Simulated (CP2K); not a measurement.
**GFN2-xTB run of CH4BClSSe (SMILES CSB(Cl)[SeH])**

What is the vertical electron affinity of CH4BClSSe at GFN2-xTB? 

The results are computed with CP2K 2026.2.

6 further runs of the same task are left out: 1 that didn't finish, 5 set aside as unsound or not needed.

### 1 The system as given

CH4BClSSe has 9 atoms, charge 0, and is taken as a singlet. As SMILES, `CSB(Cl)[SeH]`. The shape comes from a force field and isn't a relaxed structure. This is one conformer, not always the lowest.

Bond lengths: C1–S2 1.788 Å, S2–B3 1.902 Å, B3–Cl4 1.814 Å, B3–Se5 2.001 Å, C1–H6 1.047 Å, C1–H7 1.138 Å, C1–H8 1.139 Å, Se5–H9 1.539 Å. Some angles: C1–S2–B3 95.3°, S2–B3–Cl4 120.1°, S2–B3–Se5 119.1°, Cl4–B3–Se5 120.6°, S2–C1–H6 113.4°, S2–C1–H7 109.1°, S2–C1–H8 107.9°, B3–Se5–H9 91.8°, H6–C1–H7 109.5°, H6–C1–H8 110.3°.

### 2 Energy and forces at GFN2-xTB

molecule.pdb

```
HETATM    1 C    MOL A   1      -0.322  -1.423   0.196  1.00  0.00           C
HETATM    2 S    MOL A   1       1.326  -0.817  -0.140  1.00  0.00           S
HETATM    3 B    MOL A   1       0.778   0.951  -0.577  1.00  0.00           B
HETATM    4 Cl   MOL A   1       0.471   1.407  -2.306  1.00  0.00          CL
HETATM    5 Se   MOL A   1       0.696   2.331   0.869  1.00  0.00          SE
HETATM    6 H    MOL A   1      -0.346  -2.435   0.464  1.00  0.00           H
HETATM    7 H    MOL A   1      -0.787  -0.799   1.027  1.00  0.00           H
HETATM    8 H    MOL A   1      -0.956  -1.245  -0.733  1.00  0.00           H
HETATM    9 H    MOL A   1      -0.771   1.985   1.182  1.00  0.00           H
END
```

qs.inp

```
&GLOBAL
   PROJECT_NAME qs
   RUN_TYPE ENERGY_FORCE
   PRINT_LEVEL MEDIUM
&END GLOBAL
&FORCE_EVAL
   METHOD QS
   &DFT
      &QS
         METHOD XTB
         EPS_DEFAULT 1.0E-10
         &XTB
            GFN_TYPE TBLITE
            &TBLITE
               METHOD GFN2
            &END TBLITE
            CHECK_ATOMIC_CHARGES F
         &END XTB
      &END QS
      &POISSON
         PERIODIC NONE
         POISSON_SOLVER ANALYTIC
      &END POISSON
      &SCF
         SCF_GUESS ATOMIC
         EPS_SCF 1.0E-06
         MAX_SCF 150
         ADDED_MOS 4
         &DIAGONALIZATION
            ALGORITHM STANDARD
         &END DIAGONALIZATION
         &MIXING
            METHOD DIRECT_P_MIXING
            ALPHA 0.4
         &END MIXING
      &END SCF
      &PRINT
         &MOMENTS
            PERIODIC F
            REFERENCE COM
            MAX_MOMENT 1
         &END MOMENTS
         &MO ON
            ENERGIES T
            OCCUPATION_NUMBERS T
            NDIGITS 6
            &EACH
               QS_SCF 0
            &END EACH
            ADD_LAST NUMERIC
         &END MO
         &HIRSHFELD OFF
         &END HIRSHFELD
      &END PRINT
   &END DFT
   &SUBSYS
      &CELL
         ABC 10.3 12.8 11.5
         PERIODIC NONE
      &END CELL
      &TOPOLOGY
         COORD_FILE_NAME molecule.pdb
         COORD_FILE_FORMAT PDB
         CONN_FILE_FORMAT OFF
         &CENTER_COORDINATES
         &END CENTER_COORDINATES
      &END TOPOLOGY
   &END SUBSYS
   &PRINT
      &FORCES ON
      &END FORCES
   &END PRINT
&END FORCE_EVAL
```

The run is started by

```
$ OMP_NUM_THREADS=1 cp2k.psmp -i qs.inp -o qs.out
```

Standard output:

```text
CP2K| version string:                                       CP2K version 2026.2
[...]
 GLOBAL| Method name                                                        CP2K
[...]
 GLOBAL| Run type                                                   ENERGY_FORCE
[...]
                             - Atoms:                                          9
[...]
                             - Spherical basis functions:                     39
[...]
 Number of electrons:                                                         30
[...]
  *** SCF run converged in    22 steps ***
[...]
  Fermi energy:                                                -0.35418278650585
[...]
 TB_DIPOLE| Moment [Debye]         -2.38564668      -1.01335243       1.03210045
 TB_DIPOLE| Derivative [a.u.]       0.00000000       0.00000000       0.00000000
[...]
 ENERGY| Total FORCE_EVAL ( QS ) energy [hartree]            -16.393665306389767
 FORCES| Atomic forces [hartree/bohr]
 FORCES|   Atom     x               y               z               |f|
 FORCES|      1 -4.45573348E-02  4.43500703E-02 -8.07020562E-03   6.33830659E-02
 FORCES|      2  8.83695179E-03  1.38440709E-02 -6.63223354E-03   1.77126096E-02
 FORCES|      3  4.01065139E-03 -1.86847475E-03 -2.60835464E-02   2.64561508E-02
 FORCES|      4  5.48247967E-03 -9.22993522E-03  3.52520691E-02   3.68504771E-02
 FORCES|      5 -2.25346036E-02 -6.50969498E-03 -8.68095098E-04   2.34720701E-02
 FORCES|      6  5.87862625E-03 -2.32062007E-02  4.87059529E-03   2.44296684E-02
 FORCES|      7  1.01988695E-02 -1.47221087E-02 -1.56678007E-02   2.37957434E-02
 FORCES|      8  1.26267830E-02 -7.60087566E-03  2.02741220E-02   2.50648954E-02
 FORCES|      9  2.00575768E-02  4.94314884E-03 -3.07490502E-03   2.08853094E-02
 FORCES| Sum     2.08166817E-17 -1.73472348E-18  1.30104261E-18
 FORCES| Total atomic force                                       2.09293147E-17
[...]
```

It took 0.3 s on 1 thread of Arm Neoverse V1, shared host.

### 3 The doublet anion, same level

molecule.pdb is that of step 2.

job.inp

```
&FORCE_EVAL
  METHOD QUICKSTEP
  &DFT
    CHARGE -1
    MULTIPLICITY 2
    SPIN_POLARIZED T
    &QS
      METHOD XTB
      EPS_DEFAULT 1.0E-10
      &XTB
        GFN_TYPE TBLITE
        &TBLITE
          METHOD GFN2
        &END TBLITE
        CHECK_ATOMIC_CHARGES F
      &END XTB
    &END QS
    ! cluster boundary conditions
    &POISSON
      PERIODIC NONE
      POISSON_SOLVER ANALYTIC
    &END POISSON
    ! SCF settings
    &SCF
      SCF_GUESS ATOMIC
      EPS_SCF 1.0E-06
      MAX_SCF 150
      ADDED_MOS 4
      &DIAGONALIZATION
        ALGORITHM STANDARD
      &END DIAGONALIZATION
      &MIXING
        METHOD DIRECT_P_MIXING
        ALPHA 0.4
      &END MIXING
      &SMEAR ON
        METHOD FERMI_DIRAC
        ELECTRONIC_TEMPERATURE [K] 300
      &END SMEAR
    &END SCF
    ! extra output
    &PRINT
      &MOMENTS
        PERIODIC F
        REFERENCE COM
        MAX_MOMENT 1
      &END MOMENTS
      &MO ON
        ENERGIES T
        OCCUPATION_NUMBERS T
        NDIGITS 6
        &EACH
          QS_SCF 0
        &END EACH
        ADD_LAST NUMERIC
      &END MO
      &HIRSHFELD OFF
      &END HIRSHFELD
    &END PRINT
  &END DFT
  &SUBSYS
    &CELL
      ABC [angstrom] 10.3 12.8 11.5
      PERIODIC NONE
    &END CELL
    &TOPOLOGY
      COORD_FILE_NAME molecule.pdb
      COORD_FILE_FORMAT PDB
      CONN_FILE_FORMAT OFF
      &CENTER_COORDINATES
      &END CENTER_COORDINATES
    &END TOPOLOGY
  &END SUBSYS
  ! extra output
  &PRINT
    &FORCES ON
    &END FORCES
  &END PRINT
&END FORCE_EVAL

&GLOBAL
  PROJECT job
  RUN_TYPE ENERGY_FORCE
  PRINT_LEVEL MEDIUM
&END GLOBAL
```

The run is started by

```
$ OMP_NUM_THREADS=1 cp2k.psmp -i job.inp > job.out 2>&1
```

Standard output:

```text
CP2K| version string:                                       CP2K version 2026.2
[...]
 GLOBAL| Method name                                                        CP2K
[...]
 GLOBAL| Run type                                                   ENERGY_FORCE
[...]
                             - Atoms:                                          9
[...]
                             - Spherical basis functions:                     39
[...]
 Number of electrons:                                                         16
[...]
  *** SCF run converged in    19 steps ***
[...]
  Fermi energy:                                                -0.10832551658104
[...]
 TB_DIPOLE| Moment [Debye]         -1.71671926      -0.44055266       1.36006012
 TB_DIPOLE| Derivative [a.u.]       0.00000000       0.00000000       0.00000000
[...]
 ENERGY| Total FORCE_EVAL ( QS ) energy [hartree]            -16.615546968959215
 FORCES| Atomic forces [hartree/bohr]
 FORCES|   Atom     x               y               z               |f|
 FORCES|      1 -4.25441740E-02  3.73756990E-02 -5.91230921E-03   5.69377293E-02
 FORCES|      2  1.15349397E-02  1.91226802E-02 -8.76787922E-03   2.39918203E-02
 FORCES|      3  8.62937707E-03 -5.16831176E-03  6.04804816E-03   1.17369707E-02
 FORCES|      4  3.66154322E-03 -6.57393601E-04  3.40517035E-03   5.04323807E-03
 FORCES|      5 -6.93747067E-03 -1.27139750E-02 -1.21279991E-02   1.88907919E-02
 FORCES|      6  2.79902866E-03 -2.60819825E-02  6.05044586E-03   2.69204804E-02
 FORCES|      7  9.92530068E-03 -1.33057331E-02 -1.59103462E-02   2.29933304E-02
 FORCES|      8  1.22332695E-02 -6.35952274E-03  1.97063078E-02   2.40506752E-02
 FORCES|      9  6.98185769E-04  7.78853946E-03  7.50856157E-03   1.08410012E-02
 FORCES| Sum     1.03541307E-16 -4.77048956E-17 -9.45424294E-17
 FORCES| Total atomic force                                       1.48104120E-16
[...]
```

Wall time 0.32 s (1 thread of Arm Neoverse V1, shared host).

### 4 What came out

At GFN2-xTB:

| quantity | value |
| --- | --- |
| singlet CH4BClSSe: total energy | -16.39367 Eh |
| singlet CH4BClSSe: dipole moment (from atomic charges alone) | 2.79 D |
| singlet CH4BClSSe: HOMO energy | -10.37 eV |
| singlet CH4BClSSe: LUMO energy | -8.90 eV |
| singlet CH4BClSSe: HOMO–LUMO gap | 1.47 eV |
| singlet CH4BClSSe: largest force on an atom | 3.259 eV/Å |
| doublet anion: total energy | -16.61555 Eh |
| doublet anion: HOMO energy (highest over α and β) | -3.22 eV |
| doublet anion: LUMO energy (lowest over α and β) | -2.68 eV |
| doublet anion: largest force on an atom | 2.928 eV/Å |
| vertical electron affinity (to the doublet anion) | 6.038 eV |

What this shows: At fixed nuclei the extra electron is bound by 6.04 eV (583 kJ/mol). The largest force (singlet CH4BClSSe) is 3.26 eV/Å: the shape isn't a stationary point for this species at this level. A minimal valence basis can't be trusted even for the sign of an electron affinity. xTB total energies overstate such differences by several eV unless an empirical shift is taken off; none is applied here. The dipole (singlet CH4BClSSe) comes from point charges on the atoms alone, without atomic dipoles, so it is partial.
